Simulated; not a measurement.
Debugging an atomisation energy of ClH4N2Si, SMILES [NH][SiH](N)Cl (unnamed code's Python interface).

`run_tae.py`
```python
from collections import Counter

import dft as az

BASIS_SET = "def2-SVPD"
XC = "PBE0"
DISPERSION = "d4"


def total_energy(molecule, charge=0, unpaired=0):
    calc = (
        molecule.calculation()
        .basis(gaussian=BASIS_SET)
        .functional(XC, dispersion=DISPERSION)
    )
    if charge:
        calc = calc.charge(charge)
    if unpaired:
        calc = calc.spin("collinear", total=unpaired)
    report = calc.run().report
    if report["published_state_doubts"]:
        print("  doubts:", report["published_state_doubts"])
    return report["free_energy_ev"]

geometry_ang = [
    ("N", [0.69976, 1.84057, -1.57355]),
    ("Si", [-1.06674, -0.4403, -0.04082]),
    ("N", [1.57355, -1.67635, 1.1291]),
    ("Cl", [-3.16298, 0.94863, 2.74422]),
    ("H", [-0.68955, 3.05073, -2.50215]),
    ("H", [-2.33643, -2.15974, -1.79049]),
    ("H", [2.83833, -1.43749, -0.36585]),
    ("H", [2.31828, -0.23376, 2.2941]),
]
system = az.Crystal.molecule()
for symbol, xyz in geometry_ang:
    system = system.atom(symbol, xyz)

unpaired = {"N": 3, "Si": 2, "Cl": 1, "H": 1}
counts = Counter(site.symbol for site in system.cartesian_sites)
atom_energy = {s: total_energy(az.Crystal.molecule().atom(s, (0, 0, 0)), 0, unpaired[s]) for s in counts}
whole = total_energy(system, 0, 1)
for s, e in atom_energy.items():
    print(f"{s:2s} x{counts[s]}  {e:14.5f} eV")
print(f"ClH4N2Si: {whole:.5f} eV")
split = sum(counts[s] * e for s, e in atom_energy.items()) - whole
print(f"atomisation energy (no zero-point term): {23.060548 * split:.1f} kcal/mol, {split / sum(counts.values()):.3f} eV an atom")
```

`python run_tae.py` gives:
```text
N  x2     -1482.47340 eV
Si x1     -7868.24738 eV
Cl x1    -12513.06053 eV
H  x4       -13.61361 eV
ClH4N2Si: -23403.86455 eV
atomisation energy (no zero-point term): 72.8 kcal/mol, 0.394 eV an atom
```

The script ran to its end, but the result can't be trusted. Why?

The fault: lengths in bohr are read as angstrom. The correction:

```diff
--- before
+++ after
@@ -25,10 +25,10 @@
 geometry_ang = [
-    ("N", [0.69976, 1.84057, -1.57355]),
-    ("Si", [-1.06674, -0.4403, -0.04082]),
-    ("N", [1.57355, -1.67635, 1.1291]),
-    ("Cl", [-3.16298, 0.94863, 2.74422]),
-    ("H", [-0.68955, 3.05073, -2.50215]),
-    ("H", [-2.33643, -2.15974, -1.79049]),
-    ("H", [2.83833, -1.43749, -0.36585]),
-    ("H", [2.31828, -0.23376, 2.2941]),
+    ("N", [0.3703, 0.974, -0.8327]),
+    ("Si", [-0.5645, -0.233, -0.0216]),
+    ("N", [0.8327, -0.8871, 0.5975]),
+    ("Cl", [-1.6738, 0.502, 1.4522]),
+    ("H", [-0.3649, 1.6144, -1.3241]),
+    ("H", [-1.2364, -1.1429, -0.9475]),
+    ("H", [1.502, -0.7607, -0.1936]),
+    ("H", [1.2268, -0.1237, 1.214]),
 ]
```

With that change:

`python run_tae.py` gives:
```text
N  x2     -1482.47340 eV
Si x1     -7868.24738 eV
Cl x1    -12513.06053 eV
H  x4       -13.61361 eV
ClH4N2Si: -23426.08760 eV
atomisation energy (no zero-point term): 585.2 kcal/mol, 3.172 eV an atom
```

What to keep in mind:
- Total energies depend on the basis set; only differences at equal settings carry meaning.
- The geometry is a force-field or estimated start, not a minimum of this method, and the basis set is short of its limit. All parts are taken at fixed geometry, without zero-point energy.
- The run takes the species as open-shell (spin multiplicity 2), which needn't be its ground state.
- Wall time of the script: 11 s on 1 thread of Arm Neoverse V1, on a shared host, peak memory 0.4 GiB.
